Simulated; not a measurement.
# RbO3: one candidate structure, part 2 of 4

Aim: relax RbO3 from this start, GeP3 type (R-3m, No. 166), and see where it ends.

DFT PBE, scalar-relativistic, plane waves, PAW.

## Step 3: Rough relaxation on the coarse mesh (candidate A)

input.yaml

```yaml
crystal:
  lattice:
    - [3.6430867982, 2.1033371436, 3.421576596]
    - [-3.6430867982, 2.1033371436, 3.421576596]
    - [0.0, -4.2066742872, 3.421576596]
  atoms:
    - { symbol: Rb, position: [0.269, 0.269, 0.269] }
    - { symbol: Rb, position: [0.731, 0.731, 0.731] }
    - { symbol: O, position: [0.797, 0.252, 0.797], spin: 0.65 }
    - { symbol: O, position: [0.797, 0.797, 0.252], spin: 0.65 }
    - { symbol: O, position: [0.252, 0.797, 0.797], spin: 0.65 }
    - { symbol: O, position: [0.203, 0.748, 0.203], spin: 0.65 }
    - { symbol: O, position: [0.748, 0.203, 0.203], spin: 0.65 }
    - { symbol: O, position: [0.203, 0.203, 0.748], spin: 0.65 }
basis:
  ecutwfc: 420
kpoints:
  mp_grid: { grid: [3, 3, 3] }
hamiltonian:
  xc: pbe
scf:
  occupations: { method: gaussian, width: 0.1 }
  lower_state_search: "off"
output:
  forces: true
  stress: true
  eigenvalues: true
  populations: true
magnetization:
  spin_polarized: true
relax:
  adjacent_minimum: "off"
  f_tol: 0.04
  max_steps: 70
  cell: { stress_tol: 0.4 }
```

Command:

```bash
$ dft run input.yaml --threads 1 --pin off --max-ram 2560MiB --backend cpu --events-out ev --progress --plain --runs-dir out
```

Standard output:

```text
Warning: RAYON_NUM_THREADS=1 ignored (pool sized by the plan → 1); use --threads N
Engine: dft, aarch64-unknown-linux-gnu
Pseudopotentials: kind: paw
Pseudopotential: Rb, paw, valence charge 9, recommended cutoff 420 eV (normal), Rb.paw
Pseudopotential: O, paw, valence charge 6, recommended cutoff 420 eV (normal), O.paw
Functional definition: PBE
  parameter kappa = 0.804
  parameter beta = 0.06672455060314922
  exchange = pbe_x(kappa = kappa, mu = beta*pi^2/3)
  correlation = pbe_c(beta = beta)
Crystal: 8 atoms, lattice volume = 157.310 Å³
Basis set: ecut = 420 eV, 3047 PW (Γ), exchange–correlation on 80×80×80 points (8 copies of the dense FFT grid, shifted against one another)
Bands: 37, of which v1, the nominal top of the filled ones, is band 27 counted from 1 (26 counted from 0)
Symmetry: 12 space group operations
Space group: R-3m (ITA 166), of the structure as read, at distance tolerance 5.4e-5 Å
Magnetic group: BNS 166.97 (UNI 1327), of the structure as read, at distance tolerance 5.4e-5 Å
k-points: 6 of 27
Non-local potential: Rb, projectors of the file, l = 0: 3, l = 1: 2, l = 2: 2
Non-local potential: O, projectors of the file, l = 0: 2, l = 1: 2, l = 2: 1
PAW form: soft (Blöchl's): semilocal exchange-correlation on the pseudo side does not see the compensation charge
PAW one-centre angular grid: Rb, 110 points (default); XC on 64 Gauss nodes
PAW one-centre angular grid: O, 110 points (default); XC on 64 Gauss nodes
Initial density: superposition of atomic densities (chi_scale 0.1, normalization cell, long waves kept (reshape's long-wave potential 0.02 eV rms))
Starting moments: Σ|m| = 3.9 μB on 6 of 8 sites
Initial wavefunctions: pseudopotential atomic-orbital guess
Functional: x = pbe(κ = 0.804, μ = 0.2195149727645171), c = pbe(β = 0.06672455060314922)
SCF iter   1: F=—  HF=-9923.942455 eV  |F-HF|=—  |Δ(HF+E_count)|=         —  Δρ=6.22e-2 (↑6.22e-2 ↓5.19e-2)  dr2=1.61e1  dr2_m=5.68e-1  M=2.000 μB ∫|m|=2.109 μB  β_m=0.30  ethr=3.10e-3  ⟨swp⟩=9.5  Hψ=2063  notcnv=0  defer=7
preconditioner: auto → Kerker (q_TF=auto, 2.283 Å⁻¹)  [metal: Δε(μ)=0.076 eV  Ē_g=11.414 eV  σ=0.100 eV  W_gap=0.40  n_scr=26 (ndim 8)  ℏωp=20.9 eV  f_vac=0.007  D(μ)=3.30/eV (n_scr^D=20)]
spin=Collinear: Kerker preconditioning applied to the charge; magnetization (m = ρ↑ − ρ↓) channel mixes plain (no charge-response kernel on spin).
SCF iter   2: F=—  HF=-9921.051808 eV  |F-HF|=—  |Δ(HF+E_count)|=    2.89e0  Δρ=3.97e-2 (↑3.97e-2 ↓3.68e-2)  dr2=7.84e0  dr2_m=3.21e-1  M=2.000 μB ∫|m|=2.090 μB  β_m=0.30  ethr=3.10e-3  ⟨swp⟩=2.9  Hψ=868  notcnv=0  defer=39
preconditioner: auto → Resta (q_TF=auto, 2.283 Å⁻¹)  ε∞=4.4  [insulator: Δε(μ)=0.104 eV  Ē_g=11.413 eV  σ=0.100 eV  W_gap=0.52  n_scr=26 (ndim 8)  ℏωp=20.9 eV  f_vac=0.011  D(μ)=3.61/eV (n_scr^D=20)  ε∞_Penn≈4.4]
spin=Collinear: Resta preconditioning applied to the charge; magnetization (m = ρ↑ − ρ↓) channel mixes plain (no charge-response kernel on spin).
SCF iter   3: F=—  HF=-9918.236278 eV  |F-HF|=—  |Δ(HF+E_count)|=    2.82e0  Δρ=1.74e-2 (↑1.39e-2 ↓1.74e-2)  dr2=1.23e0  dr2_m=1.65e-1  M=2.180 μB ∫|m|=2.242 μB  β_m=0.30  ethr=3.10e-3  ⟨swp⟩=4.1  Hψ=909  notcnv=0  defer=39
SCF iter   4: F=—  HF=-9917.789556 eV  |F-HF|=—  |Δ(HF+E_count)|=   4.47e-1  Δρ=1.59e-2 (↑1.59e-2 ↓9.53e-3)  dr2=2.56e-1  dr2_m=1.17e-1  M=2.767 μB ∫|m|=2.794 μB  β_m=1.00  ethr=2.28e-3  ⟨swp⟩=2.4  Hψ=867  notcnv=0  defer=39
SCF iter   5: F=—  HF=-9917.827756 eV  |F-HF|=—  |Δ(HF+E_count)|=   3.82e-2  Δρ=5.39e-3 (↑5.39e-3 ↓4.11e-3)  dr2=7.52e-2  dr2_m=1.66e-2  M=2.692 μB ∫|m|=2.745 μB  β_m=0.30  ethr=4.74e-4  ⟨swp⟩=2.5  Hψ=789  notcnv=0  defer=39
SCF iter   6: F=—  HF=-9917.841437 eV  |F-HF|=—  |Δ(HF+E_count)|=   1.37e-2  Δρ=3.91e-3 (↑3.91e-3 ↓3.85e-3)  dr2=9.80e-3  dr2_m=1.76e-2  M=2.820 μB ∫|m|=2.867 μB  β_m=1.00  ethr=1.39e-4  ⟨swp⟩=2.1  Hψ=697  notcnv=0  defer=39
SCF iter   7: F=—  HF=-9917.859903 eV  |F-HF|=—  |Δ(HF+E_count)|=   1.85e-2  Δρ=2.04e-3 (↑2.04e-3 ↓1.94e-3)  dr2=1.73e-3  dr2_m=4.39e-3  M=2.862 μB ∫|m|=2.916 μB  β_m=1.00  ethr=1.81e-5  ⟨swp⟩=2.0  Hψ=865  notcnv=0  defer=39
SCF iter   8: F=—  HF=-9917.872540 eV  |F-HF|=—  |Δ(HF+E_count)|=   1.26e-2  Δρ=1.92e-3 (↑1.92e-3 ↓1.76e-3)  dr2=8.13e-4  dr2_m=4.28e-3  M=2.981 μB ∫|m|=3.033 μB  β_m=1.00  ethr=3.21e-6  ⟨swp⟩=2.0  Hψ=707  notcnv=0  defer=39
SCF iter   9: F=—  HF=-9917.881759 eV  |F-HF|=—  |Δ(HF+E_count)|=   9.22e-3  Δρ=1.76e-3 (↑1.76e-3 ↓1.69e-3)  dr2=1.05e-3  dr2_m=3.37e-3  M=3.094 μB ∫|m|=3.146 μB  β_m=1.00  ethr=1.51e-6  ⟨swp⟩=2.0  Hψ=707  notcnv=0  defer=39
SCF iter  10: F=—  HF=-9917.888298 eV  |F-HF|=—  |Δ(HF+E_count)|=   6.54e-3  Δρ=1.06e-3 (↑1.05e-3 ↓1.06e-3)  dr2=1.08e-4  dr2_m=1.54e-3  M=3.167 μB ∫|m|=3.220 μB  β_m=1.00  ethr=1.51e-6  ⟨swp⟩=2.0  Hψ=707  notcnv=0  defer=39
SCF iter  11: F=—  HF=-9917.894073 eV  |F-HF|=—  |Δ(HF+E_count)|=   5.78e-3  Δρ=1.62e-3 (↑1.62e-3 ↓1.46e-3)  dr2=1.08e-3  dr2_m=2.54e-3  M=3.273 μB ∫|m|=3.325 μB  β_m=1.00  ethr=1.99e-7  ⟨swp⟩=2.0  Hψ=724  notcnv=0  defer=39
SCF iter  12: F=—  HF=-9917.897644 eV  |F-HF|=—  |Δ(HF+E_count)|=   3.57e-3  Δρ=8.16e-4 (↑8.13e-4 ↓8.16e-4)  dr2=1.15e-5  dr2_m=9.50e-4  M=3.330 μB ∫|m|=3.383 μB  β_m=1.00  ethr=1.99e-7  ⟨swp⟩=2.8  Hψ=771  notcnv=0  defer=39
SCF iter  13: F=—  HF=-9917.901170 eV  |F-HF|=—  |Δ(HF+E_count)|=   3.53e-3  Δρ=1.28e-3 (↑1.28e-3 ↓1.15e-3)  dr2=5.07e-4  dr2_m=1.73e-3  M=3.417 μB ∫|m|=3.470 μB  β_m=1.00  ethr=2.13e-8  ⟨swp⟩=3.0  Hψ=845  notcnv=0  defer=39
SCF iter  14: F=—  HF=-9917.904932 eV  |F-HF|=—  |Δ(HF+E_count)|=   3.76e-3  Δρ=2.44e-3 (↑2.44e-3 ↓2.09e-3)  dr2=4.51e-3  dr2_m=3.69e-3  M=3.544 μB ∫|m|=3.596 μB  β_m=1.00  ethr=2.13e-8  ⟨swp⟩=3.1  Hψ=850  notcnv=0  defer=39
SCF iter  15: F=—  HF=-9917.908039 eV  |F-HF|=—  |Δ(HF+E_count)|=   3.11e-3  Δρ=2.95e-3 (↑2.95e-3 ↓2.47e-3)  dr2=8.09e-3  dr2_m=3.84e-3  M=3.664 μB ∫|m|=3.716 μB  β_m=1.00  ethr=2.13e-8  ⟨swp⟩=3.0  Hψ=813  notcnv=0  defer=39
SCF iter  16: F=—  HF=-9917.911740 eV  |F-HF|=—  |Δ(HF+E_count)|=   3.70e-3  Δρ=3.61e-3 (↑3.61e-3 ↓2.97e-3)  dr2=1.40e-2  dr2_m=3.99e-3  M=3.778 μB ∫|m|=3.831 μB  β_m=1.00  ethr=2.13e-8  ⟨swp⟩=3.2  Hψ=873  notcnv=0  defer=39
SCF iter  17: F=—  HF=-9917.914102 eV  |F-HF|=—  |Δ(HF+E_count)|=   2.36e-3  Δρ=3.68e-3 (↑3.68e-3 ↓2.98e-3)  dr2=1.59e-2  dr2_m=2.76e-3  M=3.861 μB ∫|m|=3.915 μB  β_m=1.00  ethr=2.13e-8  ⟨swp⟩=3.0  Hψ=822  notcnv=0  defer=39
SCF iter  18: F=—  HF=-9917.917221 eV  |F-HF|=—  |Δ(HF+E_count)|=   3.12e-3  Δρ=4.00e-3 (↑4.00e-3 ↓3.24e-3)  dr2=2.01e-2  dr2_m=2.18e-3  M=3.926 μB ∫|m|=3.982 μB  β_m=0.30  ethr=2.13e-8  ⟨swp⟩=3.0  Hψ=842  notcnv=0  defer=39
Mixer restart at iter 18: flushing history
spin-set hold released at iteration 18 (site moments' squared step at or under half its running peak, from the soft ceiling on): the magnetisation degrees of freedom join the quasi-Newton model from the next iteration; the mixer history was flushed
SCF iter  19: F=—  HF=-9917.915632 eV  |F-HF|=—  |Δ(HF+E_count)|=   1.59e-3  Δρ=2.60e-3 (↑2.60e-3 ↓2.14e-3)  dr2=8.51e-3  dr2_m=1.13e-3  M=3.918 μB ∫|m|=3.975 μB  β_m=0.59  ethr=2.13e-8  ⟨swp⟩=3.0  Hψ=975  notcnv=0  defer=39
SCF iter  20: F=—  HF=-9917.915345 eV  |F-HF|=—  |Δ(HF+E_count)|=   2.87e-4  Δρ=5.58e-4 (↑3.62e-4 ↓5.58e-4)  dr2=8.37e-5  dr2_m=2.89e-4  M=3.908 μB ∫|m|=3.971 μB  β_m=0.79  ethr=2.13e-8  ⟨swp⟩=3.0  Hψ=1056  notcnv=0  defer=39
SCF iter  21: F=—  HF=-9917.915717 eV  |F-HF|=—  |Δ(HF+E_count)|=   3.71e-4  Δρ=4.00e-4 (↑2.26e-4 ↓4.00e-4)  dr2=3.13e-5  dr2_m=1.34e-4  M=3.917 μB ∫|m|=3.981 μB  β_m=0.90  ethr=2.13e-8  ⟨swp⟩=2.6  Hψ=801  notcnv=0  defer=39
SCF iter  22: F=—  HF=-9917.915959 eV  |F-HF|=—  |Δ(HF+E_count)|=   2.42e-4  Δρ=1.28e-4 (↑1.28e-4 ↓1.00e-4)  dr2=1.05e-5  dr2_m=1.41e-5  M=3.938 μB ∫|m|=4.003 μB  β_m=0.95  ethr=2.13e-8  ⟨swp⟩=2.9  Hψ=817  notcnv=0  defer=39
SCF iter  23: F=—  HF=-9917.915785 eV  |F-HF|=—  |Δ(HF+E_count)|=   1.74e-4  Δρ=5.18e-5 (↑4.50e-5 ↓5.18e-5)  dr2=1.21e-6  dr2_m=2.57e-6  M=3.944 μB ∫|m|=4.010 μB  β_m=0.97  ethr=1.95e-8  ⟨swp⟩=2.0  Hψ=711  notcnv=0  defer=39
SCF iter  24: F=—  HF=-9917.915788 eV  |F-HF|=—  |Δ(HF+E_count)|=   2.14e-6  Δρ=1.41e-5 (↑1.41e-5 ↓1.18e-5)  dr2=1.10e-7  dr2_m=1.93e-7  M=3.948 μB ∫|m|=4.014 μB  β_m=0.99  ethr=2.23e-9  ⟨swp⟩=2.0  Hψ=711  notcnv=0  defer=39
SCF iter  25: F=-9917.915788 eV  HF=-9917.915788 eV  |F-HF|=5.17e-10  |Δ(HF+E_count)|=   1.06e-7  Δρ=2.24e-6 (↑2.24e-6 ↓1.90e-6)  dr2=8.11e-9  dr2_m=4.34e-9  M=3.948 μB ∫|m|=4.015 μB  ethr=1.85e-10  ⟨swp⟩=13.2  Hψ=2141  notcnv=0
SCF 1 converged in 25 iterations: F = -9917.915788 eV  dr2 = 8.11e-9
relax step   1: F+E_penalty+E_count = -9917.91578772 eV  Δ(F+E_penalty+E_count) = +0.000e0 eV  max|allowed force component| = 1.982e0 eV/Å  Δτ_max = 0.0000 Å  P = -4.111 GPa  Ω = 157.310 Å³  (25 SCF iters, dr2 threshold 1.00e-7 eV, accepted)
[... from here on, the SCF cycles and remarks between the steps are left out ...]
relax step   2: F+E_penalty+E_count = -9921.81334116 eV  Δ(F+E_penalty+E_count) = -3.898e0 eV  max|allowed force component| = 2.246e0 eV/Å  Δτ_max = 0.1949 Å  P = -5.608 GPa  Ω = 155.777 Å³  energy of the carried Pulay correction = +4.606e-3 eV  (10 SCF iters, dr2 threshold 8.00e-7 eV, accepted)
relax step   3: F+E_penalty+E_count = -9924.48271084 eV  Δ(F+E_penalty+E_count) = -2.669e0 eV  max|allowed force component| = 1.354e0 eV/Å  Δτ_max = 0.1947 Å  P = -3.800 GPa  Ω = 165.920 Å³  energy of the carried Pulay correction = -2.506e-2 eV  (9 SCF iters, dr2 threshold 8.00e-7 eV, accepted)
relax step   4: F+E_penalty+E_count = -9923.96071037 eV  Δ(F+E_penalty+E_count) = +5.220e-1 eV  max|allowed force component| = 2.838e0 eV/Å  Δτ_max = 0.1948 Å  P = +8.954 GPa  Ω = 163.518 Å³  energy of the carried Pulay correction = -1.820e-2 eV  (8 SCF iters, dr2 threshold 8.00e-7 eV, rejected (line search))
relax step   5: F+E_penalty+E_count = -9925.00490318 eV  Δ(F+E_penalty+E_count) = -5.222e-1 eV  max|allowed force component| = 5.110e-1 eV/Å  Δτ_max = 0.0707 Å  P = -1.567 GPa  Ω = 168.228 Å³  energy of the carried Pulay correction = -3.155e-2 eV  (9 SCF iters, accepted)
relax step   6: F+E_penalty+E_count = -9925.05269851 eV  Δ(F+E_penalty+E_count) = -4.780e-2 eV  max|allowed force component| = 2.394e-1 eV/Å  Δτ_max = 0.0326 Å  P = -0.259 GPa  Ω = 165.318 Å³  energy of the carried Pulay correction = -2.335e-2 eV  (6 SCF iters, dr2 threshold 8.00e-7 eV, accepted)
relax step   7: F+E_penalty+E_count = -9925.05628814 eV  Δ(F+E_penalty+E_count) = -3.590e-3 eV  max|allowed force component| = 9.229e-2 eV/Å  Δτ_max = 0.0263 Å  P = -0.106 GPa  Ω = 169.714 Å³  energy of the carried Pulay correction = -3.568e-2 eV  (6 SCF iters, dr2 threshold 8.00e-7 eV, accepted)
relax step   8: F+E_penalty+E_count = -9925.06320736 eV  Δ(F+E_penalty+E_count) = -6.919e-3 eV  max|allowed force component| = 1.321e-2 eV/Å  Δτ_max = 0.0065 Å  P = -0.050 GPa  Ω = 168.429 Å³  energy of the carried Pulay correction = -3.211e-2 eV  (5 SCF iters, dr2 threshold 5.32e-7 eV, accepted)
relax step   9: F+E_penalty+E_count = -9925.12152348 eV  Δ(F+E_penalty+E_count) = -5.832e-2 eV  max|allowed force component| = 1.738e-2 eV/Å  Δτ_max = 0.0000 Å  P = +0.483 GPa  Ω = 168.429 Å³  stress off target by 9.01e-1 GPa  SCF on the basis re-selected at this cell (its energy is not comparable with the rows above)  (5 SCF iters)
relax step  10: F+E_penalty+E_count = -9925.12520807 eV  Δ(F+E_penalty+E_count) = -3.685e-3 eV  max|allowed force component| = 3.005e-2 eV/Å  Δτ_max = 0.0542 Å  P = +0.261 GPa  Ω = 172.110 Å³  energy of the carried Pulay correction = -1.398e-2 eV  (6 SCF iters, dr2 threshold 8.00e-7 eV, accepted)
relax step  11: F+E_penalty+E_count = -9925.11798783 eV  Δ(F+E_penalty+E_count) = +7.220e-3 eV  max|allowed force component| = 1.459e-2 eV/Å  Δτ_max = 0.0441 Å  P = -0.023 GPa  Ω = 174.512 Å³  energy of the carried Pulay correction = -2.476e-2 eV  (6 SCF iters, dr2 threshold 4.63e-7 eV, accepted)
relax step  12: F+E_penalty+E_count = -9925.15510384 eV  Δ(F+E_penalty+E_count) = -3.712e-2 eV  max|allowed force component| = 1.311e-2 eV/Å  Δτ_max = 0.0000 Å  P = +0.138 GPa  Ω = 174.512 Å³  stress off target by 4.86e-1 GPa  SCF on the basis re-selected at this cell (its energy is not comparable with the rows above)  (5 SCF iters)
relax step  13: F+E_penalty+E_count = -9925.15646517 eV  Δ(F+E_penalty+E_count) = -1.361e-3 eV  max|allowed force component| = 1.519e-2 eV/Å  Δτ_max = 0.0426 Å  P = +0.045 GPa  Ω = 175.775 Å³  energy of the carried Pulay correction = -6.133e-3 eV  (6 SCF iters, dr2 threshold 5.89e-7 eV, accepted)
relax step  14: F+E_penalty+E_count = -9925.16495102 eV  Δ(F+E_penalty+E_count) = -8.486e-3 eV  max|allowed force component| = 1.565e-2 eV/Å  Δτ_max = 0.0000 Å  P = +0.079 GPa  Ω = 175.775 Å³  stress off target by 3.35e-1 GPa  SCF on the basis re-selected at this cell (its energy is not comparable with the rows above)  (5 SCF iters)
basis re-selected at this cell: Δ(F+E_penalty+E_count) = -8.486e-3 eV, ΔP = +0.034 GPa vs the last step (what re-selecting the basis moved, of the pressure what is left beyond the Pulay correction that the steps carried, after the strain that the cell walked since its last selection, with what the two solves' SCF thresholds leave and, on support functions, any second-order correction that the steps lacked; it is no measure of the basis error at this ecutwfc). This SCF's stress stands 3.35e-1 GPa from its target on what of the cell is left free (relax.cell.stress_tol is 4.00e-1 GPa) and its largest allowed force component is 1.57e-2 eV/Å (relax.f_tol is 4.00e-2 eV/Å): within both
SCF converged after 5 iterations
an eigenvalue changed by more than its tolerance at an iteration that met the thresholds in force, so the SCF went on 1 time: the last check found none over its tolerance
Magnetization: 2.0000 μB (28.0000 up, 26.0000 down)
Absolute magnetization: 2.0487 μB (∫|ρ↑−ρ↓|, with the PAW one-centre terms)
Spin contamination: 0.0047 ħ² per cell (⟨S²⟩ above its minimum at these occupations)
Per-site moments (μB) at R_I (Å): [(0.004592367295496546, 1.209423062240754), (0.004592367295496623, 1.209423062240754), (0.24803842106126972, 0.6704139785681688), (0.2480384210612699, 0.6704139785681688), (0.24803842106126966, 0.6704139785681688), (0.24803842106126978, 0.6704139785681688), (0.2480384210612696, 0.6704139785681688), (0.24803842106126978, 0.6704139785681688)]
Free energy (F): -9925.164951 eV
Harris-Foulkes:  -9925.164951 eV  (|F-HF|=7.84e-10)
Internal energy: -9925.164949 eV  (E = F + TS)
E sigma→0 (E₀):  -9925.164950 eV
Entropy (-TS):   -0.000002 eV (-0.000 meV/atom)
Fermi energy:    3.213450 eV
--- Per-component energies (eV) ---
  E_band       = -412.914077
  E_kinetic    = 1409.270741
  E_local      = -4733.715699  (includes V_loc(G=0)·N_el)
  E_nonlocal   = 635.736122
  E_hartree    = 1691.396047
  E_xc         = -698.126103
  E_vxc        = -830.607331  (∫ρ·V_xc dr)
  E_paw        = -6174.316614  (= ΣΔE_a)
  E_vpaw       = -276.403202  (= ΣTr[D̂ρ^β])
  E_aug_tail   = 0.012996  (compensation charges beyond the density's cutoff)
  E_ewald      = -2055.422439
  E_smearing   = -0.000002  (= −TS)
  E_closure    = 0.000000  (closes the sum)
  Σ components = -9925.164951   (vs F -9925.164951, Δ=0.00e0)
--- Forces (eV/Å), atoms counted from 1 ---
  atom   1  Rb    -0.00000000     0.00000000     0.01486037
  atom   2  Rb     0.00000000    -0.00000000    -0.01486037
  atom   3  O     -0.01355547     0.00782626    -0.00556610
  atom   4  O      0.00000000    -0.01565251    -0.00556610
  atom   5  O      0.01355547     0.00782626    -0.00556610
  atom   6  O      0.01355547    -0.00782626     0.00556610
  atom   7  O     -0.01355547    -0.00782626     0.00556610
  atom   8  O     -0.00000000     0.01565251     0.00556610
  max |Σ_I F_I| component: 1.04e-17 eV/Å
--- Stress (GPa, compression-positive) ---
       -0.048754      -0.000000       0.000000
       -0.000000      -0.048754       0.000000
        0.000000       0.000000       0.335490
  P = ⅓ Tr σ = 0.0793 GPa (0.793 kbar)
--- Band table (eV; the first three rows and the last of 12) ---
  k-point 0 ↑: bands = ["-23.5769", "-23.5492", "-19.9889", "-18.2401", "-18.2401", "-14.4690", "-14.4690", "-11.6770", "-7.8030", "-7.8030", "-7.7443", "-7.7330", "-7.6596", "-7.6596", "-5.4590", "-4.0049", "-3.6805", "-3.6805", "-2.5835", "-2.5835", "-2.1972", "-0.3078", "-0.3078", "0.3187", "0.3187", "1.4773", "2.8574", "2.8574", "3.7578", "4.8811", "4.8811", "5.8771", "5.9858", "9.1106", "9.1106", "9.2190", "9.2190"]
[... 3 lines left out ...]
--- Relaxed structure (11 steps of the walk, 10 accepted, 3 SCFs on fresh bases) ---
  F+E_penalty+E_count = -9925.16495102 eV   max|allowed force component| = 1.565e-2 eV/Å   (the final SCF, on the basis selected at the relaxed cell)
  cell:  # Å, volume = 175.7753 Å³
    - [3.6338558412295026, 2.0980076481301473, 3.842658031031871]
    - [-3.6338558412295026, 2.0980076481301473, 3.842658031031871]
    - [3.052460113792638e-17, -4.196015296260295, 3.842658031031871]
  atoms:
    - { symbol: Rb, position: [0.2383223652999666, 0.2383223652999666, 0.2383223652999666] }
    - { symbol: Rb, position: [0.7616776347000335, 0.7616776347000335, 0.7616776347000335] }
    - { symbol: O, position: [0.8553056282700875, 0.2231391424054312, 0.8553056282700874] }
    - { symbol: O, position: [0.8553056282700873, 0.8553056282700873, 0.2231391424054312] }
    - { symbol: O, position: [0.2231391424054312, 0.8553056282700875, 0.8553056282700874] }
    - { symbol: O, position: [0.14469437172991256, 0.7768608575945688, 0.14469437172991267] }
    - { symbol: O, position: [0.7768608575945688, 0.14469437172991256, 0.14469437172991267] }
    - { symbol: O, position: [0.14469437172991267, 0.14469437172991267, 0.7768608575945688] }
--- Löwdin populations: 8 sites ---
  site symbol       q [e]    m [muB]
     0     Rb      8.1669     0.0061
     1     Rb      8.1669     0.0061
     2      O      6.2462     0.3256
     3      O      6.2462     0.3256
     4      O      6.2462     0.3256
     5      O      6.2462     0.3256
     6      O      6.2462     0.3256
     7      O      6.2462     0.3256
  spilling = 0.003503 (of n_electrons = 54.000000)
```

Wall time 83 s (1 thread of Arm Neoverse V1, shared host); peak memory 0.42 GiB.

The steps of the relaxation:

```
step  energy from step 1 (eV/cell)  largest force component (eV/Å)  pressure (GPa)  volume (Å³)
   1                        0.0000                          1.9821           -4.11       157.31
   2                       -3.8976                          2.2462           -5.61       155.78
   3                       -6.5669                          1.3537           -3.80       165.92
   4                       -6.0449                          2.8384            8.95       163.52
   5                       -7.0891                          0.5110           -1.57       168.23
   6                       -7.1369                          0.2394           -0.26       165.32
   7                       -7.1405                          0.0923           -0.11       169.71
   8                       -7.1474                          0.0132           -0.05       168.43
   9                       -7.2057                          0.0174            0.48       168.43
  10                       -7.2094                          0.0301            0.26       172.11
  11                       -7.2022                          0.0146           -0.02       174.51
  12                       -7.2393                          0.0131            0.14       174.51
  13                       -7.2407                          0.0152            0.04       175.78
  14                       -7.2492                          0.0157            0.08       175.78
```

Step 1 is the start. Steps 9, 12, 14 each repeat the geometry before them on a plane-wave basis chosen anew, so the energy can jump there without any move. Step 4 was tried and not accepted. The walk judges its steps with a correction for the finite basis (Pulay term) that this column leaves out, so accepted steps can climb here and lower ones be refused.

Lengths and angles in the start's conventional setting:

|  | before | after | change |
| --- | --- | --- | --- |
| a (Å) | 7.286 | 7.268 | -0.3 % |
| b (Å) | 7.286 | 7.268 | -0.3 % |
| c (Å) | 10.265 | 11.528 | +12.3 % |
| volume (Å³/atom) | 19.66 | 21.97 | +11.7 % |
| shortest distance (Å) | 2.185 | 1.625 | -25.6 % |
| space group (0.01 Å) | R-3m | R-3m | same |

The run keeps the 12 symmetry operations of the start, so it could not have lowered the symmetry.

By site:

```
atom  moment in the atom's sphere (μB)  Löwdin electrons
 Rb1                              0.00              8.17
 Rb2                              0.00              8.17
  O3                              0.25              6.25
  O4                              0.25              6.25
  O5                              0.25              6.25
  O6                              0.25              6.25
  O7                              0.25              6.25
  O8                              0.25              6.25
```

The Löwdin counts miss 0.19 of the 54 electrons, which the atomic orbitals do not span, so they are no charges.

(Part 2 of 4 ends here.)
